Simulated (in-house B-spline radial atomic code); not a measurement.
# Ds⁹²⁺: RPA and G0W0 on different mean-field starts

Aim: see how far the highest quasi-particle level and the RPA correlation energy of Ds⁹²⁺ depend on the orbitals that they are built on.

Method: RPA, second order, AC-SOSEX and G0W0 (contour deformation) on a non-relativistic mean field, all electrons; no spin-orbit coupling, Breit or QED terms. Code: an in-house B-spline radial atomic code, version 1.

### Step 1. What is computed

```
element       : darmstadtium (Z = 110)
charge        : +92
electrons     : 18
configuration : [Ne] 3s2 3p6
Hamiltonian   : non-relativistic, point nucleus
starts        : Hartree-Fock, PBE, SCAN, PBEsol
```

Outer shells as boxes (Hund's rule):

Ds92+
```
[Ne] core
3s [↑↓]
3p [↑↓][↑↓][↑↓]
```

### Step 2. The run with the Hartree-Fock start

Settings of the run:

```ini
Z = 110
electrons = 18.0
configuration = [Ne] 3s2 3p6
hamiltonian = nr
method = hf
lmax = 9
spin_polarised = False
box_radius = 1.34
intervals = 47
```

On the command line:

```bash
$ python run_gw.py task.json out
```

task.json lists these runs, among others, and the program works through them in turn.

From the run's result record (rounded, not every field):

```text
status: converged
energies [hartree]:
  mean_field: -27655.78813
  exx_total: -27655.78813
  exchange: -245.3323316
  rpa: -1.9220513
  rpa_summed: -1.9132927
  direct_second_order: -2.1070846
  second_order_exchange: 0.67651669
  sosex: 0.63594302
rpa_by_multipole [hartree]: [-0.182723, -1.14098, -0.272391, -0.214581, -0.0546955, -0.0238231, -0.012043, -0.00671418, -0.0040168, -0.00108914, -0.000237893]
polarisability [bohr^3: independent particles, RPA]: [0.00141981, 0.000989153]
gap [hartree]: 21.3906
levels [hartree]:
  - {"name": "3p", "occ": 1, "e": -524.7389, "sx": -12.28353, "vxc": -12.28353, "sc": -0.07031979, "z": 0.9898581, "qp": -524.8104, "tail": -0.001199686}
  - {"name": "3s", "occ": 1, "e": -535.2257, "sx": -13.44003, "vxc": -13.44003, "sc": 0.9280717, "z": 0.9424094, "qp": -534.2986, "tail": -0.001035047}
  - {"name": "2p", "occ": 1, "e": -1263.996, "sx": -29.40458, "vxc": -29.40458, "sc": 0.3752548, "z": 0.9950315, "qp": -1263.621, "tail": -0.0009594909}
  - {"name": "3d", "occ": 0, "e": -503.3483, "sx": -5.182631, "vxc": -5.182631, "sc": -0.06475145, "z": 0.9957727, "qp": -503.4145, "tail": -0.001513212}
```

It took 1.2 s on 1 thread, shared host.

In the record, exx_total is the Hartree-Fock functional on the start's orbitals, rpa_summed the RPA energy up to lmax and rpa the same with the tail beyond it, gap the smallest same-spin excitation energy of the start. For a level, e is the start's value, sx and sc the exchange and correlation self-energies, vxc the start's own term, z the quasi-particle weight, and qp = e + sx − vxc + sc + tail. Deeper levels of weight under 0.85 meet poles of the self-energy and are not shown.

The 3p level moves from -14278.87 to -14280.82 eV (weight 0.99).

The largest part of the RPA energy comes from multipole 1 (60 % of the sum).

### Step 3. The run with the PBE start

Changes to the settings of step 2:

```diff
@@ -4,3 +4,3 @@
 hamiltonian = nr
-method = hf
+method = pbe,pbe
 lmax = 9
```

From the record:

```text
status: converged
energies [hartree]:
  mean_field: -27655.90941
  exx_total: -27655.77763
  exchange: -245.3067832
  rpa: -2.2425469
  rpa_summed: -2.2337657
  direct_second_order: -2.5966542
  second_order_exchange: 0.82459022
  sosex: 0.74682544
rpa_by_multipole [hartree]: [-0.185416, -1.40625, -0.290041, -0.248601, -0.0552751, -0.0239857, -0.0121018, -0.00673897, -0.00402845, -0.00109192, -0.000238456]
polarisability [bohr^3: independent particles, RPA]: [0.00209214, 0.00125876]
gap [hartree]: 14.06556
levels [hartree]:
  - {"name": "3p", "occ": 1, "e": -521.4233, "sx": -12.3051, "vxc": -8.993948, "sc": -0.04310407, "z": 0.9810536, "qp": -524.7788, "tail": -0.00118795}
  - {"name": "2p", "occ": 1, "e": -1254.12, "sx": -29.38737, "vxc": -19.52282, "sc": 0.5068499, "z": 0.9501211, "qp": -1263.478, "tail": -0.0009164834}
  - {"name": "2s", "occ": 1, "e": -1276.384, "sx": -29.23283, "vxc": -17.78696, "sc": -0.08842123, "z": 0.9379119, "qp": -1287.92, "tail": -0.0009047303}
  - {"name": "3d", "occ": 0, "e": -507.3578, "sx": -5.201701, "vxc": -9.227824, "sc": -0.05366116, "z": 0.9929085, "qp": -503.3868, "tail": -0.001513406}
```

It took 1.3 s on 1 thread, shared host.

G0W0 moves 3p down by 91.3 eV, to -14279.96 eV.

### Step 4. The run with the SCAN start

Changes to the settings of step 3:

```diff
@@ -4,3 +4,3 @@
 hamiltonian = nr
-method = pbe,pbe
+method = scan,scan
 lmax = 9
```

From the record:

```text
status: converged
energies [hartree]:
  mean_field: -27657.39228
  exx_total: -27655.78342
  exchange: -245.3266862
  rpa: -2.2059545
  rpa_summed: -2.1972062
  direct_second_order: -2.5386174
  second_order_exchange: 0.80684857
  sosex: 0.73385028
rpa_by_multipole [hartree]: [-0.184683, -1.37757, -0.287353, -0.244516, -0.0550748, -0.0238984, -0.0120574, -0.00671403, -0.00401346, -0.00108791, -0.000237542]
polarisability [bohr^3: independent particles, RPA]: [0.00201757, 0.00123286]
gap [hartree]: 14.63885
levels [hartree]:
  - {"name": "3p", "occ": 1, "e": -521.7229, "sx": -12.29794, "vxc": -9.282284, "sc": -0.05046955, "z": 0.9823865, "qp": -524.7902, "tail": -0.001185332}
  - {"name": "2p", "occ": 1, "e": -1255.437, "sx": -29.39169, "vxc": -20.8346, "sc": 0.4568354, "z": 0.9785957, "qp": -1263.538, "tail": -0.0009425602}
  - {"name": "2s", "occ": 1, "e": -1278.02, "sx": -29.25071, "vxc": -19.4272, "sc": -0.06629793, "z": 0.9302069, "qp": -1287.911, "tail": -0.0008603089}
  - {"name": "3d", "occ": 0, "e": -507.084, "sx": -5.197314, "vxc": -8.939976, "sc": -0.05320569, "z": 0.9933104, "qp": -503.3961, "tail": -0.00150731}
```

Run time: 1.2 s. Hardware: 1 thread, shared host.

The 3p level moves from -14196.80 to -14280.27 eV (weight 0.98).

### Step 5. The run with the PBEsol start

Changes to the settings of step 4:

```diff
@@ -4,3 +4,3 @@
 hamiltonian = nr
-method = scan,scan
+method = pbesol
 lmax = 9
```

From the record:

```text
status: converged
energies [hartree]:
  mean_field: -27650.24664
  exx_total: -27655.77612
  exchange: -245.2834422
  rpa: -2.2448442
  rpa_summed: -2.2360629
  direct_second_order: -2.6004696
  second_order_exchange: 0.82574064
  sosex: 0.74763845
rpa_by_multipole [hartree]: [-0.185452, -1.40812, -0.290181, -0.248849, -0.0552757, -0.0239859, -0.012102, -0.00673904, -0.0040285, -0.00109194, -0.000238456]
polarisability [bohr^3: independent particles, RPA]: [0.00209774, 0.0012607]
gap [hartree]: 14.02379
levels [hartree]:
  - {"name": "3p", "occ": 1, "e": -521.3567, "sx": -12.30547, "vxc": -8.9254, "sc": -0.04158093, "z": 0.980925, "qp": -524.7795, "tail": -0.00118743}
  - {"name": "2p", "occ": 1, "e": -1253.968, "sx": -29.38456, "vxc": -19.36004, "sc": 0.513878, "z": 0.9447441, "qp": -1263.48, "tail": -0.0009104335}
  - {"name": "2s", "occ": 1, "e": -1276.186, "sx": -29.22803, "vxc": -17.57771, "sc": -0.07721412, "z": 0.9474756, "qp": -1287.914, "tail": -0.0009055703}
  - {"name": "3d", "occ": 0, "e": -507.3329, "sx": -5.201905, "vxc": -9.200897, "sc": -0.05330952, "z": 0.9928756, "qp": -503.3888, "tail": -0.001513381}
```

Wall time 1.2 s (1 thread, shared host).

The 3p level moves from -14186.84 to -14279.98 eV (weight 0.98).

### Step 6. Comparison

| start | level | mean field (eV) | G0W0 (eV) | weight | RPA (hartree) | RPA+SOSEX (hartree) | α, direct RPA (bohr³) | time | miss (eV) |
| --- | --- | --- | --- | --- | --- | --- | --- | --- | --- |
| Hartree-Fock | 3p | -14278.87 | -14280.82 | 0.990 | -1.92205 | -1.28611 | 0.0009892 | 1.2 s | -519 |
| PBE | 3p | -14188.65 | -14279.96 | 0.981 | -2.24255 | -1.49572 | 0.001259 | 1.3 s | -520 |
| SCAN | 3p | -14196.80 | -14280.27 | 0.982 | -2.20595 | -1.47210 | 0.001233 | 1.2 s | -520 |
| PBEsol | 3p | -14186.84 | -14279.98 | 0.981 | -2.24484 | -1.49721 | 0.001261 | 1.2 s | -520 |

The miss is the G0W0 removal energy (the level with its sign changed) less the tabulated theoretical ionisation energy, 14800 ± 400 eV. Times are single runs on a shared host.

### Step 7. Results

| quantity | value |
| --- | --- |
| highest level, mean field (range over the runs) | -14278.87 to -14186.84 eV |
| highest level, G0W0 (range over the runs) | -14280.82 to -14279.96 eV |
| RPA correlation energy | -2.245 to -1.922 hartree |
| RPA+SOSEX | -1.4972 to -1.2861 hartree |
| tabulated theoretical ionisation energy (3p shell) | 14800 ± 400 eV (NIST Atomic Spectra Database, ionization energies) |
| G0W0 removal energy less that value | -520 to -519 eV |

In words: Across the starts the mean-field level varies by 92.0 eV and the G0W0 level by 0.86 eV (0.93 % as much). On the semilocal starts the correction is downwards, 83 to 93 eV, since their self-interaction lifts occupied levels. The RPA energy is largest in size on PBEsol and smallest on Hartree-Fock, 14 % apart; over the runs it loosely follows the gap of the start, as smaller excitation energies give more correlation. The tabulated theoretical ionisation energy is 14800 ± 400 eV. G0W0 is off by about -520 eV (-3.5 %) in every run shown, whatever the start. Relativity is left out, and for this shell its effect can be as large as the miss, so the comparison tests the Hamiltonian as much as the method. Read as a removal energy, the bare PBE level is off by -611 eV (-4.1 %) and the nearest bare level, Hartree-Fock's, by -521 eV. For so heavy an element the non-relativistic levels are a model, not the real atom's.
